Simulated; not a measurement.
# GaSbCl: the cost of one run

Program: an electronic-structure code. Level of theory: DFT PBE+D3(BJ), scalar-relativistic, plane waves, PAW. These are calculated values, not measurements.

7 further runs of the same task are left out: 7 set aside as unsound or not needed.

## (1) The system as given

Symmetry: P3m1, No. 156, trigonal system. The conventional cell has a = 4.349 Å, b = 4.349 Å, c = 28.000 Å, α = 90.00°, β = 90.00°, γ = 120.00°. Ga (site symmetry 3m) has 3 Sb at 2.61 Å as nearest neighbours. Sb (site symmetry 3m) is surrounded by 3 Ga at 2.61 Å.

As a file:

```cif
data_structure
_symmetry_space_group_name_H-M 'P3m1'
_symmetry_Int_Tables_number 156
_cell_length_a 4.3492
_cell_length_b 4.3492
_cell_length_c 28.0000
_cell_angle_alpha 90.000
_cell_angle_beta 90.000
_cell_angle_gamma 120.000
_cell_volume 458.67
loop_
_atom_site_label
_atom_site_type_symbol
_atom_site_symmetry_multiplicity
_atom_site_Wyckoff_symbol
_atom_site_fract_x
_atom_site_fract_y
_atom_site_fract_z
_atom_site_occupancy
Ga1 Ga 1 b 0.33333 0.66667 0.51259 1
Sb1 Sb 1 c 0.66667 0.33333 0.48741 1
```

This sheet was relaxed beforehand with the same method; its gap on the mesh is 0.94 eV.

## (3) The grid

Atoms count from 1 in the order of the input.

Cl is moved over the surface cell; relaxed at each place: the height of the adsorbate's atoms; substrate rigid; the origin of the map has the adsorbate above Ga1.

The axes are (1) position of Cl3 along the first surface vector, from above Ga1: 9 values from 0.000 to 0.889, periodic; (2) position of Cl3 along the second surface vector, from above Ga1: 9 values from 0.000 to 0.889, periodic.

Relaxed at each point: the height of the adsorbate's atoms; substrate rigid. Points are written as (first, second).

The two vectors of the plane (Å): (4.349, 0.000, 0.000); (-2.175, 3.767, 0.000).

(The set-up runs are not shown.)

## (4) The run at (0/9, 0/9) of the map's two axes

Contents of input.yaml:

```yaml
crystal:
  lattice:
    - [4.3491655207, 0.0, 0.0]
    - [-2.1745827604, 3.7664878262, 0.0]
    - [0.0, 0.0, 16.2051453226]
  atoms:
    - { symbol: Ga, position: [0.3333333333, 0.6666666667, 0.2903488509] }
    - { symbol: Sb, position: [0.6666666667, 0.3333333333, 0.2468351823] }
    - { symbol: Cl, position: [0.3333333333, 0.6666666667, 0.428576553], spin: 1.0 }
basis:
  ecutwfc: 420
kpoints:
  mp_grid: { grid: [6, 6, 1] }
hamiltonian:
  xc: pbe
  pseudopotentials: { kind: paw, paw: { folder: soft_1 } }
  dispersion: d3bj
scf:
  occupations: { method: gaussian, width: 0.05 }
output:
  forces: true
  eigenvalues: true
  populations: true
magnetization:
  spin_polarized: true
relax:
  adjacent_minimum: "off"
  f_tol: 0.025
  max_steps: 16
  constraints: [{ sites: [0, 1] }, { sites: [2], fix: xy }]
efield:
  axis: 3
  dipole_correction: true
  ramp_width: 0.04
```

Started as:

```
$ dft run input.yaml --threads 1 --pin off --max-ram 3072MiB --backend cpu --events-out ev --progress --plain --runs-dir out
```

What time and memory should one allow on 1 thread of Arm Neoverse N1, shared host?

About 1.7 min, with a peak of 0.46 GiB.
